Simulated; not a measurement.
# La2AlGe3: the cost of one run

Method: DFT PBE, scalar-relativistic, plane waves, PAW.

**1. The system as given**

It takes space group Imm2 (No. 44, orthorhombic). The conventional cell has a = 4.327 Å, b = 4.456 Å, c = 14.975 Å, α = 90.00°, β = 90.00°, γ = 90.00°. La (site symmetry mm2) has 10 Ge at 3.27 to 3.37 Å and 2 Al at 3.39 Å as nearest neighbours. Around La (site symmetry mm2) lie 8 Ge at 3.26 to 3.37 Å and 4 Al at 3.36 Å. Al (site symmetry mm2) has 3 Ge at 2.49 Å as nearest neighbours. Ge (site symmetry mm2) is surrounded by 3 Ge at 2.53 to 2.55 Å. Ge (site symmetry mm2) has 2 Al at 2.49 Å and 1 Ge at 2.53 Å as nearest neighbours. Ge (site symmetry mm2) is surrounded by 1 Al at 2.49 Å and 2 Ge at 2.55 Å.

Structure file:

```xyz
6
Lattice="4.3271 0.0000 0.0000 0.0000 -4.4561 0.0000 -2.1636 2.2281 -7.4873" Properties=species:S:1:pos:R:3 pbc="T T T"
La    2.1636   -2.2281   -1.8208
La    0.0000   -2.2281   -5.6619
Al    2.1636    0.0000   -4.3709
Ge    0.0000    0.0000   -0.6118
Ge    0.0000    0.0000   -3.1376
Ge    2.1636    0.0000   -6.8589
```

The structure comes from the Materials Project (structure only).

**2. Self-consistent density**

The input, input.yaml:

```yaml
crystal:
  lattice:
    - [4.327108, 0.0, 0.0]
    - [0.0, -4.4561, 0.0]
    - [-2.163554, 2.22805, -7.487343]
  atoms:
    - { symbol: La, position: [0.621594, 0.621594, 0.243188] }
    - { symbol: La, position: [0.378101, 0.878101, 0.756202] }
    - { symbol: Al, position: [0.791883, 0.291883, 0.583766] }
    - { symbol: Ge, position: [0.040858, 0.040858, 0.081716] }
    - { symbol: Ge, position: [0.209528, 0.209528, 0.419056] }
    - { symbol: Ge, position: [0.958036, 0.458036, 0.916072] }
basis:
  ecutwfc: 500
  fft_grid_basis: typed
kpoints:
  mp_grid: { grid: [8, 8, 8] }
hamiltonian:
  xc: pbe
  pseudopotentials: { kind: paw }
scf:
  occupations: { method: gaussian, width: 0.05 }
output:
  forces: true
  stress: true
  eigenvalues: true
  bader: true
  write_density: true
  volumetric_format: npy
  elf: true
```

Launch:

```bash
> dft run input.yaml --threads 2 --pin off --max-ram 4096MiB --backend cpu --events-out ev --progress --plain --runs-dir out
```

**Question.** How long does this run take on 2 threads of Arm Neoverse N1, shared host, and how much memory does it need?

About 2.3 min, with a peak of 0.77 GiB.
